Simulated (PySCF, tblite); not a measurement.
# C4H9+: Lewis adducts, part 2 of 4

tblite 0.8.0 and PySCF 2.14.0. Atoms count from 0.

## Step 10: Geometry optimisation with GFN2-xTB

This step treats C4H10, `CC(C)C`.

What the job is given:

```
{"job": {"kind": "relax", "xc": "GFN2-xTB", "basis": "xTB"}, "charge": 0, "multiplicity": 1}
C     -0.356900     1.396300    -0.040400
C     -0.011000     0.008500     0.060800
C      1.405700    -0.374300     0.328000
C     -1.018500    -1.021600    -0.059600
H      0.246000     1.858900    -0.817300
H     -0.047500     1.928000     0.871400
H     -1.437600     1.590600    -0.230600
H      2.094600     0.486200     0.409400
H      1.716000    -1.071900    -0.476300
H      1.419400    -1.000800     1.240400
H     -1.536700    -0.907300    -1.019400
H     -0.654800    -2.069200     0.068400
H     -1.830600    -0.824700     0.712000
H     -0.183400     0.092000     1.156700
```

Standard output:

```text
step      E/eV     max force
  0    -369.37857    6.395
  1    -370.22723    2.910
  2    -370.61587    2.977
  3    -370.98394    1.460
  4    -371.12545    0.896
  5    -371.24267    0.873
  6    -371.32331    0.861
  7    -371.43660    0.948
  8    -371.52487    0.686
  9    -371.58392    0.621
 10    -371.62548    0.560
 11    -371.67167    0.685
 12    -371.70833    0.614
 13    -371.73858    0.392
 14    -371.75671    0.284
 15    -371.76762    0.229
 16    -371.77529    0.177
 17    -371.78007    0.158
 18    -371.78337    0.130
 19    -371.78638    0.119
 20    -371.78930    0.127
 21    -371.79204    0.150
 22    -371.79537    0.167
 23    -371.80126    0.199
 24    -371.81258    0.333
 25    -371.83059    0.467
 26    -371.85609    0.441
 27    -371.88459    0.199
 28    -371.89454    0.297
 29    -371.90205    0.267
 30    -371.90632    0.145
 31    -371.90869    0.115
 32    -371.91086    0.091
 33    -371.91190    0.076
 34    -371.91240    0.055
 35    -371.91269    0.049
 36    -371.91286    0.048
 37    -371.91307    0.026
 38    -371.91314    0.016
 39    -371.91317    0.010
 40    -371.91319    0.008
```

Relaxation path: (not every step is listed)

| step | energy from step 0 (eV) | largest force (eV/Å) |
| --- | --- | --- |
| 0 | 0.0000 | 6.3951 |
| 1 | -0.8487 | 2.9099 |
| 2 | -1.2373 | 2.9766 |
| 3 | -1.6054 | 1.4604 |
| 4 | -1.7469 | 0.8958 |
| 5 | -1.8641 | 0.8726 |
| 6 | -1.9447 | 0.8612 |
| 7 | -2.0580 | 0.9476 |
| 8 | -2.1463 | 0.6859 |
| 10 | -2.2469 | 0.5598 |
| 12 | -2.3298 | 0.6145 |
| 14 | -2.3781 | 0.2838 |
| 16 | -2.3967 | 0.1773 |
| 18 | -2.4048 | 0.1297 |
| 20 | -2.4107 | 0.1271 |
| 22 | -2.4168 | 0.1674 |
| 24 | -2.4340 | 0.3325 |
| 26 | -2.4775 | 0.4409 |
| 28 | -2.5160 | 0.2973 |
| 30 | -2.5277 | 0.1450 |
| 32 | -2.5323 | 0.0906 |
| 34 | -2.5338 | 0.0550 |
| 35 | -2.5341 | 0.0488 |
| 36 | -2.5343 | 0.0477 |
| 37 | -2.5345 | 0.0264 |
| 38 | -2.5346 | 0.0158 |
| 39 | -2.5346 | 0.0102 |
| 40 | -2.5346 | 0.0085 |

Distances of close pairs at the start and the end, largest changes first:

| bond | before (Å) | after (Å) | change (Å) |
| --- | --- | --- | --- |
| C0–C1 | 1.434 | 1.526 | +0.093 |
| C1–C3 | 1.446 | 1.527 | +0.081 |
| C3–H12 | 1.137 | 1.088 | -0.049 |
| C1–C2 | 1.492 | 1.527 | +0.035 |
| C3–H11 | 1.116 | 1.088 | -0.028 |
| C0–H6 | 1.114 | 1.088 | -0.027 |
| C2–H8 | 1.109 | 1.088 | -0.021 |
| C2–H9 | 1.107 | 1.088 | -0.019 |

The next job starts from the end point, and lists it.

## Step 11: Harmonic vibrations with GFN2-xTB

What the job is given:

```
{"job": {"kind": "ir", "xc": "GFN2-xTB", "basis": "xTB"}, "charge": 0, "multiplicity": 1}
C     -0.371828     1.397659    -0.033838
C     -0.082622     0.024582     0.566924
C      1.376538    -0.359730     0.335036
C     -1.013068    -1.027500    -0.031583
H     -0.201374     1.383685    -1.108436
H      0.276752     2.152478     0.405262
H     -1.405059     1.686128     0.145950
H      2.042596     0.377049     0.779080
H      1.588033    -0.415271    -0.731042
H      1.592998    -1.329722     0.777225
H     -0.860720    -1.100375    -1.106665
H     -0.820998    -2.003563     0.408798
H     -2.053867    -0.767540     0.149389
H     -0.262332     0.072974     1.647309
```

Standard output:

```text
mode    cm-1     km/mol
  1     188.1      0.00
  2     236.6      0.02
  3     238.3      0.02
  4     363.9      0.15
  5     364.7      0.14
  6     447.7      1.73
  7     862.3      1.11
  8     945.4      2.69
  9     945.7      2.61
 10     965.5      0.00
 11    1005.2      0.37
 12    1005.5      0.38
 13    1192.9      6.32
 14    1193.3      6.25
 15    1205.1      6.80
 16    1333.6      8.12
 17    1334.0      8.20
 18    1410.4      3.92
 19    1410.4      3.88
 20    1428.7      0.53
 21    1495.0      0.00
 22    1499.4      0.08
 23    1499.5      0.07
 24    1509.1      1.90
 25    1509.2      1.93
 26    1515.1      5.11
 27    2923.7     51.46
 28    3023.8      6.56
 29    3024.6      1.76
 30    3024.9      5.50
 31    3031.0     27.87
 32    3032.2     44.26
 33    3032.8    110.01
 34    3036.7     93.46
 35    3037.3     50.06
 36    3038.3     42.11
ZPE 342.790  H(298)-E 360.406  G(298)-E 272.614 kJ/mol  S 294.46 J/(mol K)
```

The strongest bands and the atoms that carry them (share of the mass-weighted mode):

| cm⁻¹ | km/mol | atoms |
| --- | --- | --- |
| 1334 | 8.2 | H13 51 %, C1 29 % |
| 2924 | 51.5 | H13 92 % |
| 3031 | 27.9 | H7 39 %, H12 33 %, H11 10 % |
| 3032 | 44.3 | H5 27 %, H11 26 %, H6 12 % |
| 3033 | 110.0 | H4 22 %, H6 21 %, H10 17 %, H9 16 % |
| 3037 | 93.5 | H12 31 %, H7 16 %, H11 15 %, H10 12 % |
| 3037 | 50.1 | H9 45 %, H11 19 %, H8 14 %, H7 12 % |
| 3038 | 42.1 | H6 38 %, H5 33 %, H4 18 % |

## Step 12: Relaxing the molecule at PBE0-D3(BJ)/def2-SVP

This step treats C4H10, `CC(C)C`.

Settings changed since step 11:

```diff
@@ -1,2 +1,2 @@
-{"job": {"kind": "ir", "xc": "GFN2-xTB", "basis": "xTB"}, "charge": 0, "multiplicity": 1}
+{"job": {"xc": "PBE0", "basis": "def2-SVP", "d3": "d3bj", "grid": 1, "kind": "geom"}, "charge": 0, "multiplicity": 1}
 C     -0.371828     1.397659    -0.033838
```

Standard output:

```text
step   0  E = -158.14675597  max force = 0.012487
step   1  E = -158.14820360  max force = 0.002514
step   2  E = -158.14821869  max force = 0.000062
step   3  E = -158.14821957  max force = 0.000038
optimisation converged
```

It took 10 s on 1 thread of Arm Neoverse V2, shared host.

The steps of the relaxation:

| step | energy from step 0 (eV) | largest force component (eV/Å) |
| --- | --- | --- |
| 0 | 0.0000 | 0.6421 |
| 1 | -0.0394 | 0.1293 |
| 2 | -0.0398 | 0.0032 |
| 3 | -0.0398 | 0.0020 |

Close pairs (by a distance rule), those that changed most:

| bond | before (Å) | after (Å) | change (Å) |
| --- | --- | --- | --- |
| C0–H4 | 1.088 | 1.103 | +0.015 |
| C3–H10 | 1.088 | 1.103 | +0.015 |
| C2–H8 | 1.088 | 1.103 | +0.015 |
| C0–H6 | 1.088 | 1.101 | +0.014 |
| C0–H5 | 1.088 | 1.101 | +0.014 |
| C2–H9 | 1.088 | 1.101 | +0.014 |
| C3–H11 | 1.088 | 1.101 | +0.013 |
| C3–H12 | 1.088 | 1.101 | +0.013 |

The final coordinates are the input of the step that follows.

| at the end point | value |
| --- | --- |
| point group (found at 0.08 Å tolerance) | C3v |
| rotational constants (GHz, main isotopes) | 7.810, 7.807, 4.527 |
| dipole moment (D) | 0.09 |

## Step 13: Single point (C4H10): wB97X-D3(BJ)/ma-def2-SVP

Geometry: PBE0-D3(BJ)/def2-SVP.

What the job is given:

```
{"job": {"kind": "sp", "xc": "wB97X", "basis": "ma-def2-SVP", "d3": "d3bj", "grid": 2}, "charge": 0, "multiplicity": 1}
C     -0.370500     1.403500    -0.029863
C     -0.081491     0.023501     0.550733
C      1.378812    -0.364807     0.346729
C     -1.018294    -1.027415    -0.034837
H     -0.200432     1.412418    -1.119868
H      0.280484     2.173074     0.413933
H     -1.415289     1.704559     0.145535
H      2.059933     0.374092     0.797412
H      1.620275    -0.427317    -0.727926
H      1.602462    -1.345732     0.794783
H     -0.875027    -1.115206    -1.125184
H     -0.836108    -2.020643     0.404808
H     -2.074563    -0.770128     0.141404
H     -0.267935     0.070800     1.639802
```

Standard output:

```text
coarse grid: 10544 points
cycle   1  E = -158.4155097284  dE =  2.319e-01  |g| = 1.813e-01  |ddm| = 3.617e+00
cycle   2  E = -158.4249034389  dE = -9.394e-03  |g| = 8.016e-02  |ddm| = 2.993e-01
cycle   3  E = -158.4264404040  dE = -1.537e-03  |g| = 2.581e-02  |ddm| = 1.318e-01
cycle   4  E = -158.4266318680  dE = -1.915e-04  |g| = 2.511e-03  |ddm| = 4.970e-02
cycle   5  E = -158.4266336066  dE = -1.739e-06  |g| = 1.088e-03  |ddm| = 6.929e-03
final grid: 98552 points
cycle   6  E = -158.4453409292  dE = -1.429e-05  |g| = 2.403e-03  |ddm| = 2.495e-02
cycle   7  E = -158.4453417249  dE = -7.957e-07  |g| = 1.771e-03  |ddm| = 5.573e-03
cycle   8  E = -158.4453425215  dE = -7.965e-07  |g| = 1.127e-04  |ddm| = 2.013e-03
cycle   9  E = -158.4453425260  dE = -4.561e-09  |g| = 4.593e-05  |ddm| = 5.831e-04
converged SCF energy = -158.4453425260
```

It took 2.8 s on 1 thread of Arm Neoverse V2, shared host; peak memory 0.66 GiB.

## Step 14: Single point (C4H10): wB97X-D3(BJ)/ma-def2-SVP in acetonitrile

Geometry: PBE0-D3(BJ)/def2-SVP.

Settings changed since step 13:

```diff
@@ -1,2 +1,2 @@
-{"job": {"kind": "sp", "xc": "wB97X", "basis": "ma-def2-SVP", "d3": "d3bj", "grid": 2}, "charge": 0, "multiplicity": 1}
+{"job": {"kind": "sp", "xc": "wB97X", "basis": "ma-def2-SVP", "d3": "d3bj", "grid": 2, "solvent": "acetonitrile"}, "charge": 0, "multiplicity": 1}
 C     -0.370500     1.403500    -0.029863
```

Standard output:

```text
final grid: 98552 points
cycle   1  E = -158.4461341695  dE = -2.399e-05  |g| = 2.539e-03  |ddm| = 6.346e-02
cycle   2  E = -158.4461361190  dE = -1.949e-06  |g| = 1.256e-03  |ddm| = 1.735e-02
cycle   3  E = -158.4461365834  dE = -4.645e-07  |g| = 3.433e-04  |ddm| = 3.989e-03
cycle   4  E = -158.4461366392  dE = -5.579e-08  |g| = 3.197e-05  |ddm| = 3.339e-03
cycle   5  E = -158.4461366399  dE = -7.286e-10  |g| = 1.126e-05  |ddm| = 3.116e-04
converged SCF energy = -158.4461366399
```

Run time: 3 s. Hardware: 1 thread of Arm Neoverse V2, shared host; peak memory 0.77 GiB.

## Step 15: Single point (C4H9+): wB97X-D3(BJ)/ma-def2-SVP in acetonitrile

Geometry: PBE0-D3(BJ)/def2-SVP.

What the job is given:

```
{"job": {"kind": "sp", "xc": "wB97X", "basis": "ma-def2-SVP", "d3": "d3bj", "grid": 2, "solvent": "acetonitrile"}, "charge": 1, "multiplicity": 1}
C     -0.373112     1.402459    -0.035141
C     -0.000252    -0.000106     0.083784
C      1.388260    -0.366704     0.324802
C     -1.015962    -1.036226    -0.039012
H      0.249243     1.862731    -0.828647
H     -0.036477     1.929765     0.880173
H     -1.438034     1.584760    -0.219553
H      2.083196     0.477149     0.404366
H      1.707018    -1.065060    -0.475101
H      1.428799    -0.998088     1.235061
H     -1.529736    -0.903298    -1.012497
H     -0.646315    -2.062441     0.068492
H     -1.819408    -0.827060     0.695401
```

Standard output:

```text
final grid: 93184 points
cycle   1  E = -157.6205557660  dE = -4.364e-04  |g| = 1.517e-02  |ddm| = 1.665e-01
cycle   2  E = -157.6205966895  dE = -4.092e-05  |g| = 9.459e-03  |ddm| = 5.371e-02
cycle   3  E = -157.6206209617  dE = -2.427e-05  |g| = 1.149e-03  |ddm| = 1.029e-02
cycle   4  E = -157.6206215179  dE = -5.562e-07  |g| = 2.943e-04  |ddm| = 6.770e-03
cycle   5  E = -157.6206215459  dE = -2.803e-08  |g| = 5.638e-05  |ddm| = 9.040e-04
cycle   6  E = -157.6206215474  dE = -1.489e-09  |g| = 1.009e-05  |ddm| = 1.376e-04
converged SCF energy = -157.6206215474
```

It took 2.9 s on 1 thread of Arm Neoverse V2, shared host; peak memory 0.72 GiB.

## Step 16: Single point (H−): wB97X-D3(BJ)/aug-cc-pVQZ in acetonitrile

Geometry: atom.

What the job is given:

```
{"job": {"kind": "sp", "xc": "wB97X", "basis": "aug-cc-pVQZ", "d3": "d3bj", "grid": 2, "solvent": "acetonitrile"}, "charge": -1, "multiplicity": 1}
H      0.000000     0.000000     0.000000
```

Standard output:

```text
final grid: 5376 points
cycle   1  E = -0.6592606743  dE = -2.477e-02  |g| = 6.439e-02  |ddm| = 5.378e-01
cycle   2  E = -0.6629711551  dE = -3.710e-03  |g| = 2.318e-02  |ddm| = 2.415e-01
cycle   3  E = -0.6637008644  dE = -7.297e-04  |g| = 2.184e-03  |ddm| = 1.383e-01
cycle   4  E = -0.6637092781  dE = -8.414e-06  |g| = 1.083e-04  |ddm| = 1.539e-02
cycle   5  E = -0.6637092823  dE = -4.149e-09  |g| = 1.433e-05  |ddm| = 4.380e-04
converged SCF energy = -0.6637092823
```

Run time: 0.05 s. Hardware: 1 thread of Arm Neoverse V2, shared host.

## Step 17: Relaxing the molecule with GFN2-xTB

This step treats C4H10O, `CC(C)(C)O`.

What the job is given:

```
{"job": {"kind": "relax", "xc": "GFN2-xTB", "basis": "xTB"}, "charge": 0, "multiplicity": 1}
C     -0.356900     1.396300    -0.040400
C     -0.011000     0.008500     0.060800
C      1.405700    -0.374300     0.328000
C     -1.018500    -1.021600    -0.059600
H      0.246000     1.858900    -0.817300
H     -0.047500     1.928000     0.871400
H     -1.437600     1.590600    -0.230600
H      2.094600     0.486200     0.409400
H      1.716000    -1.071900    -0.476300
H      1.419400    -1.000800     1.240400
H     -1.536700    -0.907300    -1.019400
H     -0.654800    -2.069200     0.068400
H     -1.830600    -0.824700     0.712000
O     -0.245100     0.122400     1.507000
H     -0.429500     0.224900     2.478800
```

Standard output:

```text
step      E/eV     max force
  0    -477.84022    7.733
  1    -479.03354    5.880
  2    -479.68336    3.019
  3    -480.13709    3.604
  4    -480.69737    3.140
  5    -480.99067    2.377
  6    -481.30647    2.034
  7    -481.57625    1.679
  8    -481.74271    1.961
  9    -481.98674    1.332
 10    -482.08845    0.867
 11    -482.12645    1.238
 12    -482.20765    0.741
 13    -482.25991    0.533
 14    -482.30512    0.377
 15    -482.32056    0.346
 16    -482.33377    0.350
 17    -482.34874    0.345
 18    -482.36063    0.248
 19    -482.36599    0.156
 20    -482.36920    0.141
 21    -482.37287    0.141
 22    -482.37797    0.193
 23    -482.38461    0.230
 24    -482.39267    0.260
 25    -482.40286    0.292
 26    -482.41540    0.368
 27    -482.42869    0.351
 28    -482.43995    0.286
 29    -482.44874    0.251
 30    -482.45312    0.400
 31    -482.45825    0.527
 32    -482.46364    0.150
 33    -482.46601    0.076
 34    -482.46742    0.097
 35    -482.46931    0.116
 36    -482.47286    0.139
 37    -482.47803    0.151
 38    -482.48333    0.161
 39    -482.48753    0.140
 40    -482.49107    0.176
 41    -482.49378    0.152
 42    -482.49555    0.126
 43    -482.49650    0.085
 44    -482.49740    0.060
 45    -482.49793    0.057
 46    -482.49838    0.071
 47    -482.49907    0.079
 48    -482.49964    0.071
 49    -482.50011    0.055
 50    -482.50054    0.062
 51    -482.50104    0.069
 52    -482.50161    0.103
 53    -482.50225    0.117
 54    -482.50295    0.107
 55    -482.50366    0.082
 56    -482.50429    0.056
 57    -482.50470    0.062
 58    -482.50495    0.045
 59    -482.50519    0.040
 60    -482.50552    0.049
 61    -482.50588    0.058
 62    -482.50626    0.050
 63    -482.50653    0.037
 64    -482.50671    0.035
 65    -482.50686    0.032
 66    -482.50699    0.024
 67    -482.50707    0.020
 68    -482.50712    0.019
 69    -482.50716    0.017
 70    -482.50721    0.018
 71    -482.50727    0.023
 72    -482.50732    0.018
 73    -482.50734    0.013
 74    -482.50736    0.013
 75    -482.50738    0.013
 76    -482.50740    0.016
 77    -482.50742    0.015
 78    -482.50744    0.007
```

Along the way: (not every step is listed)

| step | energy from step 0 (eV) | largest force (eV/Å) |
| --- | --- | --- |
| 0 | 0.0000 | 7.7331 |
| 1 | -1.1933 | 5.8803 |
| 2 | -1.8431 | 3.0185 |
| 3 | -2.2969 | 3.6036 |
| 4 | -2.8571 | 3.1399 |
| 5 | -3.1505 | 2.3771 |
| 6 | -3.4663 | 2.0339 |
| 7 | -3.7360 | 1.6789 |
| 8 | -3.9025 | 1.9611 |
| 14 | -4.4649 | 0.3775 |
| 20 | -4.5290 | 0.1410 |
| 26 | -4.5752 | 0.3678 |
| 32 | -4.6234 | 0.1502 |
| 38 | -4.6431 | 0.1607 |
| 44 | -4.6572 | 0.0599 |
| 50 | -4.6603 | 0.0623 |
| 56 | -4.6641 | 0.0563 |
| 62 | -4.6660 | 0.0498 |
| 68 | -4.6669 | 0.0187 |
| 73 | -4.6671 | 0.0130 |
| 74 | -4.6671 | 0.0131 |
| 75 | -4.6672 | 0.0127 |
| 76 | -4.6672 | 0.0164 |
| 77 | -4.6672 | 0.0150 |
| 78 | -4.6672 | 0.0073 |

Distances of close pairs at the start and the end, largest changes first:

| bond | before (Å) | after (Å) | change (Å) |
| --- | --- | --- | --- |
| C0–C1 | 1.434 | 1.534 | +0.100 |
| C1–C3 | 1.446 | 1.534 | +0.088 |
| C1–O13 | 1.469 | 1.421 | -0.049 |
| C3–H12 | 1.137 | 1.089 | -0.048 |
| C1–C2 | 1.492 | 1.528 | +0.037 |
| O13–H14 | 0.994 | 0.963 | -0.031 |
| C3–H11 | 1.116 | 1.087 | -0.029 |
| C0–H6 | 1.114 | 1.089 | -0.025 |

The final coordinates are the input of the step that follows.

## Step 18: Harmonic vibrations with GFN2-xTB

What the job is given:

```
{"job": {"kind": "ir", "xc": "GFN2-xTB", "basis": "xTB"}, "charge": 0, "multiplicity": 1}
C     -0.333050     1.405924     0.025224
C     -0.020181     0.014596     0.589324
C      1.420205    -0.381097     0.266356
C     -0.998898    -1.016041     0.013294
H     -0.211684     1.415112    -1.054433
H      0.339085     2.141263     0.461334
H     -1.357412     1.691785     0.261182
H      2.103028     0.353669     0.683517
H      1.568542    -0.440949    -0.807777
H      1.641946    -1.345987     0.713627
H     -0.886765    -1.083211    -1.065213
H     -0.805026    -1.993655     0.448235
H     -2.026907    -0.734536     0.237677
O     -0.111175     0.033813     2.006908
H     -1.007873     0.285537     2.253248
```

Standard output:

```text
mode    cm-1     km/mol
  1     151.2      1.19
  2     214.7      0.03
  3     226.6      0.10
  4     294.4    118.11
  5     325.1      1.95
  6     332.9     31.18
  7     407.7      1.70
  8     450.4      6.44
  9     458.7     12.36
 10     787.6      2.27
 11     940.3      1.16
 12     944.0     15.09
 13     957.6      3.83
 14     958.1      5.38
 15    1014.7     10.52
 16    1029.1      1.99
 17    1136.4     55.20
 18    1226.7    115.38
 19    1235.8     55.61
 20    1327.8     80.19
 21    1395.3     12.56
 22    1397.3      6.64
 23    1416.2      4.24
 24    1471.3      0.11
 25    1489.1      0.75
 26    1489.9      0.23
 27    1491.3      0.84
 28    1496.9      2.28
 29    1508.4      4.35
 30    3011.8      1.89
 31    3017.4     82.40
 32    3039.3     19.29
 33    3041.2      8.07
 34    3043.1      1.39
 35    3044.8      3.72
 36    3050.4     52.83
 37    3051.9     67.15
 38    3054.5     45.26
 39    3548.7      4.06
ZPE 349.782  H(298)-E 370.622  G(298)-E 272.597 kJ/mol  S 328.78 J/(mol K)
```

Which atoms move in the most intense modes:

| cm⁻¹ | km/mol | atoms |
| --- | --- | --- |
| 294 | 118.1 | H14 87 % |
| 1136 | 55.2 | H14 46 %, C1 13 % |
| 1227 | 115.4 | C1 52 % |
| 1236 | 55.6 | C1 56 % |
| 1328 | 80.2 | C1 42 %, H14 32 % |
| 3017 | 82.4 | H12 58 %, H6 34 % |
| 3050 | 52.8 | H7 41 %, H9 34 % |
| 3052 | 67.2 | H8 40 %, H10 25 %, H4 17 % |

## Step 19: Optimising the geometry at PBE0-D3(BJ)/def2-SVP

This step treats C4H10O, `CC(C)(C)O`.

Settings changed since step 18:

```diff
@@ -1,2 +1,2 @@
-{"job": {"kind": "ir", "xc": "GFN2-xTB", "basis": "xTB"}, "charge": 0, "multiplicity": 1}
+{"job": {"xc": "PBE0", "basis": "def2-SVP", "d3": "d3bj", "grid": 1, "kind": "geom"}, "charge": 0, "multiplicity": 1}
 C     -0.333050     1.405924     0.025224
```

Standard output:

```text
step   0  E = -233.23511790  max force = 0.013588
step   1  E = -233.23638546  max force = 0.001560
step   2  E = -233.23639952  max force = 0.000101
optimisation converged
```

It took 12 s on 1 thread of Arm Neoverse V2, shared host; peak memory 0.53 GiB.

Relaxation path:

| step | energy from step 0 (eV) | largest force component (eV/Å) |
| --- | --- | --- |
| 0 | 0.0000 | 0.6987 |
| 1 | -0.0345 | 0.0802 |
| 2 | -0.0349 | 0.0052 |

Distances of close pairs at the start and the end, largest changes first:

| bond | before (Å) | after (Å) | change (Å) |
| --- | --- | --- | --- |
| C3–H10 | 1.086 | 1.101 | +0.014 |
| C0–H4 | 1.086 | 1.101 | +0.014 |
| C2–H8 | 1.086 | 1.100 | +0.014 |
| C3–H12 | 1.089 | 1.103 | +0.014 |
| C2–H7 | 1.086 | 1.100 | +0.014 |
| C0–H6 | 1.089 | 1.103 | +0.014 |
| C2–H9 | 1.086 | 1.100 | +0.014 |
| C3–H11 | 1.087 | 1.100 | +0.013 |

The end geometry stands in the next job.

| at the end point | value |
| --- | --- |
| point group (found at 0.08 Å tolerance) | Cs |
| rotational constants (GHz, main isotopes) | 4.744, 4.721, 4.527 |
| dipole moment (D) | 1.49 |

## Step 20: Single point (C4H10O): wB97X-D3(BJ)/ma-def2-SVP

Geometry: PBE0-D3(BJ)/def2-SVP.

What the job is given:

```
{"job": {"kind": "sp", "xc": "wB97X", "basis": "ma-def2-SVP", "d3": "d3bj", "grid": 2}, "charge": 0, "multiplicity": 1}
C     -0.313951     1.399808    -0.009647
C     -0.026204     0.020323     0.580449
C      1.413892    -0.389423     0.310167
C     -0.995997    -1.018386     0.019829
H     -0.189280     1.410041    -1.103340
H      0.364940     2.146678     0.428149
H     -1.349794     1.708211     0.210659
H      2.104299     0.346207     0.748628
H      1.609815    -0.457786    -0.769882
H      1.621216    -1.367127     0.769700
H     -0.905267    -1.110199    -1.073429
H     -0.800385    -2.002219     0.471725
H     -2.039065    -0.739324     0.245155
O     -0.143603     0.071839     1.993517
H     -1.048957     0.326949     2.201108
```

Standard output:

```text
coarse grid: 11632 points
cycle   1  E = -233.5192061654  dE =  5.100e-01  |g| = 5.739e-01  |ddm| = 3.914e+00
cycle   2  E = -233.5294671889  dE = -1.026e-02  |g| = 5.774e-01  |ddm| = 1.216e+00
cycle   3  E = -233.5881907790  dE = -5.872e-02  |g| = 4.712e-02  |ddm| = 5.567e-01
cycle   4  E = -233.5886693276  dE = -4.785e-04  |g| = 1.675e-02  |ddm| = 7.549e-02
cycle   5  E = -233.5887411141  dE = -7.179e-05  |g| = 3.811e-03  |ddm| = 3.328e-02
cycle   6  E = -233.5887448637  dE = -3.750e-06  |g| = 5.014e-04  |ddm| = 7.703e-03
final grid: 109760 points
cycle   7  E = -233.6265954757  dE = -2.325e-05  |g| = 4.758e-03  |ddm| = 3.651e-02
cycle   8  E = -233.6265955123  dE = -3.654e-08  |g| = 5.067e-03  |ddm| = 9.506e-03
cycle   9  E = -233.6266000966  dE = -4.584e-06  |g| = 2.480e-04  |ddm| = 4.093e-03
cycle  10  E = -233.6266001133  dE = -1.666e-08  |g| = 1.392e-04  |ddm| = 7.171e-04
cycle  11  E = -233.6266001185  dE = -5.269e-09  |g| = 1.675e-05  |ddm| = 2.896e-04
converged SCF energy = -233.6266001185
```

Run time: 4.5 s. Hardware: 1 thread of Arm Neoverse V2, shared host; peak memory 0.78 GiB.

(Part 2 of 4 ends here.)
